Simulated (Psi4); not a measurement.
# CBrF3 (bromofluoroform): SVWN5/def2-SVP, part 2 of 2

Psi4 1.11.

### 3 The distorted shape at the same level

cbrf3.xyz

```xyz
5
CBrF3
F      0.260412     0.367511     1.456474
C      0.264212     0.220121     0.143914
F     -0.703820    -1.138350    -0.263400
F      1.502892    -0.004509    -0.255766
Br    -0.430048     1.809321    -0.705186
```

run.py

```python
import psi4

psi4.set_memory(2200000000)
psi4.set_num_threads(1)
psi4.core.set_output_file('output.dat', False)

with open('cbrf3.xyz') as f:
    atoms = ''.join(f.readlines()[2:])
mol = psi4.geometry('0 1\n' + atoms + 'symmetry c1')

options = {'basis': 'def2-SVP', 'reference': 'rks', 'puream': True, 'e_convergence': 1e-09, 'd_convergence': 1e-08, 'scf_type': 'pk', 'dft_radial_points': 99, 'dft_spherical_points': 590}
psi4.set_options(options)

e, wfn = psi4.gradient('scf', dft_functional={"name": "SVWN5", "x_functionals": {"LDA_X": {}}, "c_functionals": {"LDA_C_VWN": {}}}, return_wfn=True)
print('gradient / Eh bohr^-1')
print(e.np.round(6))
print(f'energy = {wfn.energy():.10f} Eh')
```

Run with:

```bash
python run.py
```

output.dat:

```text
gradient() will perform analytic gradient computation.

   => Loading Basis Set <=

    Name: DEF2-SVP
    Role: ORBITAL
    Keyword: BASIS

         ---------------------------------------------------------
                                   SCF
                              RKS Reference
                        1 Threads,   2098 MiB Core
         ---------------------------------------------------------

  ==> Geometry <==

    Molecular point group: c1
    Full point group: C1

    Geometry (in Angstrom), charge = 0, multiplicity = 1:

       Center              X                  Y                   Z               Mass
    ------------   -----------------  -----------------  -----------------  -----------------
         F            0.332343376680    -0.516111130510     1.700655714644    18.998403162730
         C            0.336143376680    -0.663501130510     0.388095714644    12.000000000000
         F           -0.631888623320    -2.021972130510    -0.019218285356    18.998403162730
         F            1.574823376680    -0.888131130510    -0.011584285356    18.998403162730
         BR          -0.358116623320     0.925698869490    -0.461004285356    78.918337600000

  Running in c1 symmetry.

  Rotational constants: A =      0.15868  B =      0.06742  C =      0.06276 [cm^-1]
  Rotational constants: A =   4756.97179  B =   2021.25499  C =   1881.42652 [MHz]
  Nuclear repulsion =  351.662603009388931

  Charge       = 0
  Multiplicity = 1
  Electrons    = 68
  Nalpha       = 34
  Nbeta        = 34

  ==> Algorithm <==

  SCF Algorithm Type is PK.
  DIIS enabled.
  MOM disabled.
  Fractional occupation disabled.
  Guess Type is SAD.
  Energy threshold   = 1.00e-09
  Density threshold  = 1.00e-08
  Integral threshold = 1.00e-12

  ==> Primary Basis <==

  Basis Set: DEF2-SVP
    Blend: DEF2-SVP
    Number of shells: 36
    Number of basis functions: 88
    Number of Cartesian functions: 95
    Spherical Harmonics?: true
    Max angular momentum: 2

  ==> DFT Potential <==

   => LibXC <=

    Version 7.1.2

   => Composite Functional: SVWN5 <=

    Slater exchange
    Vosko, Wilk & Nusair (VWN5)

    Deriv               =              1
    GGA                 =          FALSE
    Meta                =          FALSE

    Exchange Hybrid     =          FALSE
    MP2 Hybrid          =          FALSE

   => Exchange Functionals <=

    1.0000         XC_LDA_X

   => Correlation Functionals <=

    1.0000     XC_LDA_C_VWN

   => LibXC Density Thresholds  <==

    XC_LDA_C_VWN:  1.00E-15
    XC_LDA_X:  1.00E-15

   => Molecular Quadrature <=

    Radial Scheme          =       TREUTLER
    Pruning Scheme         =           NONE
    Nuclear Scheme         =       TREUTLER

    Blocking Scheme        =         OCTREE
    BS radius alpha        =              1
    Pruning alpha          =              1
    Radial Points          =             99
    Spherical Points       =            590
    Total Points           =         274376
    Total Blocks           =           2065
    Max Points             =            256
    Max Functions          =             85
    Weights Tolerance      =       1.00E-15

  ==> Integral Setup <==

  Using in-core PK algorithm.
   Calculation information:
      Number of atoms:                   5
      Number of AO shells:              36
      Number of primitives:             78
      Number of atomic orbitals:        95
      Number of basis functions:        88

      Integral cutoff                 1.00e-12
      Number of threads:                 1

  Performing in-core PK
  Using 15338972 doubles for integral storage.
  We computed 176800 shell quartets total.
  Whereas there are 222111 unique shell quartets.

  ==> DiskJK: Disk-Based J/K Matrices <==

    J tasked:                  Yes
    K tasked:                   No
    wK tasked:                  No
    Memory [MiB]:             1447
    Schwarz Cutoff:          1E-12

  Cached 100.0% of DFT collocation blocks in 0.123 [GiB].

  Minimum eigenvalue in the overlap matrix is 1.0043527328E-02.
  Reciprocal condition number of the overlap matrix is 2.7286980664E-03.
    Using symmetric orthogonalization.

  ==> Pre-Iterations <==

  SCF Guess: Superposition of Atomic Densities via on-the-fly atomic UHF (no occupation information).

   -------------------------
    Irrep   Nso     Nmo
   -------------------------
     A         88      88
   -------------------------
    Total      88      88
   -------------------------

  ==> Iterations <==

                        Total Energy        Delta E     RMS |[F,P]|

   @RKS iter SAD: -2903.76525262299447   -2.90377e+03   0.00000e+00
   @RKS iter   1: -2905.03230810207469   -1.26706e+00   1.67500e-02 DIIS/ADIIS
   @RKS iter   2: -2904.48557932797394    5.46729e-01   2.20857e-02 DIIS/ADIIS
   @RKS iter   3: -2905.22154294379334   -7.35964e-01   7.42741e-03 DIIS/ADIIS
   @RKS iter   4: -2905.39298650295723   -1.71444e-01   1.60231e-03 DIIS/ADIIS
   @RKS iter   5: -2905.39588415848402   -2.89766e-03   1.05407e-03 DIIS/ADIIS
   @RKS iter   6: -2905.39994811876886   -4.06396e-03   1.71326e-04 DIIS/ADIIS
   @RKS iter   7: -2905.40003935651475   -9.12377e-05   5.86351e-05 DIIS
   @RKS iter   8: -2905.40004767108667   -8.31457e-06   2.19208e-05 DIIS
   @RKS iter   9: -2905.40004932612146   -1.65503e-06   2.50043e-06 DIIS
   @RKS iter  10: -2905.40004935064326   -2.45218e-08   1.55969e-07 DIIS
   @RKS iter  11: -2905.40004935071920   -7.59428e-11   6.17982e-08 DIIS
   @RKS iter  12: -2905.40004935073421   -1.50067e-11   9.24118e-09 DIIS
  Energy and wave function converged.

  ==> Post-Iterations <==

   Electrons on quadrature grid:
      Ntotal   =   67.9999994331 ; deviation = -5.669e-07

    Orbital Energies [Eh]
    ---------------------

    Doubly Occupied:

       1A   -480.168462     2A    -61.739441     3A    -55.732137
       4A    -55.727321     5A    -55.727164     6A    -24.183024
       7A    -24.182907     8A    -24.079625     9A    -10.085558
      10A     -8.419938    11A     -6.323587    12A     -6.308140
      13A     -6.307689    14A     -2.546470    15A     -2.542564
      16A     -2.542254    17A     -2.530751    18A     -2.530748
      19A     -1.222114    20A     -1.152219    21A     -0.995513
      22A     -0.782716    23A     -0.645791    24A     -0.574877
      25A     -0.531763    26A     -0.530567    27A     -0.437502
      28A     -0.421335    29A     -0.415780    30A     -0.368672
      31A     -0.325983    32A     -0.320853    33A     -0.297378
      34A     -0.294571

    Virtual:

      35A     -0.116837    36A     -0.063715    37A      0.059176
      38A      0.089582    39A      0.231492    40A      0.322403
      41A      0.356640    42A      0.357132    43A      0.442257
      44A      0.443429    45A      0.464322    46A      0.488988
      47A      0.501763    48A      0.521840    49A      0.593681
      50A      0.625883    51A      0.816666    52A      0.970769
      53A      0.972661    54A      1.048457    55A      1.073067
      56A      1.085576    57A      1.176454    58A      1.267995
      59A      1.274713    60A      1.339383    61A      1.429977
      62A      1.512683    63A      1.513283    64A      1.653614
      65A      1.769625    66A      1.843256    67A      1.927024
      68A      1.986535    69A      2.887718    70A      2.894199
      71A      2.900980    72A      2.907322    73A      2.919262
      74A      3.008247    75A      3.010039    76A      3.012377
      77A      3.022052    78A      3.141167    79A      3.211753
      80A      3.228645    81A      3.237940    82A      3.255269
      83A      3.339657    84A      3.362229    85A      3.387955
      86A      3.568602    87A      3.614614    88A      3.682811

    Final Occupation by Irrep:
              A
    DOCC [    34 ]
    NA   [    34 ]
    NB   [    34 ]

  @RKS Final Energy: -2905.40004935073421

   => Energetics <=

    Nuclear Repulsion Energy =            351.6626030093889312
    One-Electron Energy =               -4749.4500276920643955
    Two-Electron Energy =                1614.5106853088982461
    DFT Exchange-Correlation Energy =    -122.1233099769565058
    Empirical Dispersion Energy =           0.0000000000000000
    VV10 Nonlocal Energy =                  0.0000000000000000
    Total Energy =                      -2905.4000493507342071

Computation Completed

Properties will be evaluated at   0.000000,   0.000000,   0.000000 [a0]

Properties computed using the SCF density matrix

 Multipole Moments:

 ------------------------------------------------------------------------------------
     Multipole            Electronic (a.u.)      Nuclear  (a.u.)        Total (a.u.)
 ------------------------------------------------------------------------------------

 L = 1.  Multiply by 2.5417464519 to convert [e a0] to [Debye]
 Dipole X            :         -1.5385345            1.8146693            0.2761347
 Dipole Y            :          5.2639159           -4.5683673            0.6955485
 Dipole Z            :         -2.2601883            2.3094392            0.0492509
 Magnitude           :                                                    0.7499759

 ------------------------------------------------------------------------------------

	total time  =          4 seconds =       0.07 minutes

         ------------------------------------------------------------
                                   SCF GRAD
         ------------------------------------------------------------

  ==> Geometry <==

    Molecular point group: c1
    Full point group: C1

    Geometry (in Angstrom), charge = 0, multiplicity = 1:

       Center              X                  Y                   Z               Mass
    ------------   -----------------  -----------------  -----------------  -----------------
         F            0.332343376680    -0.516111130510     1.700655714644    18.998403162730
         C            0.336143376680    -0.663501130510     0.388095714644    12.000000000000
         F           -0.631888623320    -2.021972130510    -0.019218285356    18.998403162730
         F            1.574823376680    -0.888131130510    -0.011584285356    18.998403162730
         BR          -0.358116623320     0.925698869490    -0.461004285356    78.918337600000

  Nuclear repulsion =  351.662603009388931

  ==> Basis Set <==

  Basis Set: DEF2-SVP
    Blend: DEF2-SVP
    Number of shells: 36
    Number of basis functions: 88
    Number of Cartesian functions: 95
    Spherical Harmonics?: true
    Max angular momentum: 2

  ==> DirectJKGrad: Integral-Direct SCF Gradients <==

    Gradient:                    1
    J tasked:                  Yes
    K tasked:                   No
    wK tasked:                  No
    Integrals threads:           1
    Schwarz Cutoff:          1E-12

  ==> DFT Potential <==

   => LibXC <=

    Version 7.1.2

   => Composite Functional: SVWN5 <=

    Slater exchange
    Vosko, Wilk & Nusair (VWN5)

    Deriv               =              1
    GGA                 =          FALSE
    Meta                =          FALSE

    Exchange Hybrid     =          FALSE
    MP2 Hybrid          =          FALSE

   => Exchange Functionals <=

    1.0000         XC_LDA_X

   => Correlation Functionals <=

    1.0000     XC_LDA_C_VWN

   => LibXC Density Thresholds  <==

    XC_LDA_C_VWN:  1.00E-15
    XC_LDA_X:  1.00E-15

   => Molecular Quadrature <=

    Radial Scheme          =       TREUTLER
    Pruning Scheme         =           NONE
    Nuclear Scheme         =       TREUTLER

    Blocking Scheme        =         OCTREE
    BS radius alpha        =              1
    Pruning alpha          =              1
    Radial Points          =             99
    Spherical Points       =            590
    Total Points           =         274376
    Total Blocks           =           2065
    Max Points             =            256
    Max Functions          =             85
    Weights Tolerance      =       1.00E-15

  -Total Gradient:
     Atom            X                  Y                   Z
    ------   -----------------  -----------------  -----------------
       1        0.008673294669     0.014748830100     0.027124285874
       2        0.021768321579     0.040850776324     0.006919121590
       3       -0.061042444179    -0.082930981791    -0.026279146522
       4        0.030831445051     0.008113857985    -0.003419843241
       5       -0.000212189259     0.019196242072    -0.004326437738

	total time  =          3 seconds =       0.05 minutes
```

Standard output:

```text
gradient / Eh bohr^-1
[[ 0.008673  0.014749  0.027124]
 [ 0.021768  0.040851  0.006919]
 [-0.061042 -0.082931 -0.026279]
 [ 0.030831  0.008114 -0.00342 ]
 [-0.000212  0.019196 -0.004326]]
energy = -2905.4000493507 Eh
```

Run time: 7.8 s. Hardware: 1 thread of Intel Xeon 6975P-C (Granite Rapids), shared host; peak memory 0.47 GiB.

### 4 Results

What follows sums up all 2 parts.

At SVWN5/def2-SVP:

| quantity | value |
| --- | --- |
| first shape: total energy | -2905.45968 Eh |
| first shape: dipole moment | 0.21 D |
| first shape: HOMO energy | -7.69 eV |
| first shape: LUMO energy | -1.74 eV |
| first shape: HOMO–LUMO gap | 5.96 eV |
| first shape: largest force on an atom | 0.292 eV/Å |
| distorted shape: total energy | -2905.40005 Eh |
| distorted shape: dipole moment | 1.91 D |
| distorted shape: HOMO energy | -8.02 eV |
| distorted shape: LUMO energy | -3.18 eV |
| distorted shape: HOMO–LUMO gap | 4.84 eV |
| distorted shape: largest force on an atom | 5.465 eV/Å |
| energy change with the C2–F3 bond stretched from 1.321 to 1.717 Å | 1.623 eV |

With the C2–F3 bond stretched from 1.321 to 1.717 Å the energy rises by 1.62 eV (37 kcal/mol). The first shape isn't relaxed at this level, so the change isn't measured from a minimum. The largest force (first shape) is 0.29 eV/Å: the shape isn't a stationary point for this species at this level. Mulliken charges (first shape) run from -0.08 on F1 to +0.29 on C2. Experiment gives 0.64 D for the dipole moment (NIST CCCBDB), so the computed value is 0.43 D (67 %) too low.
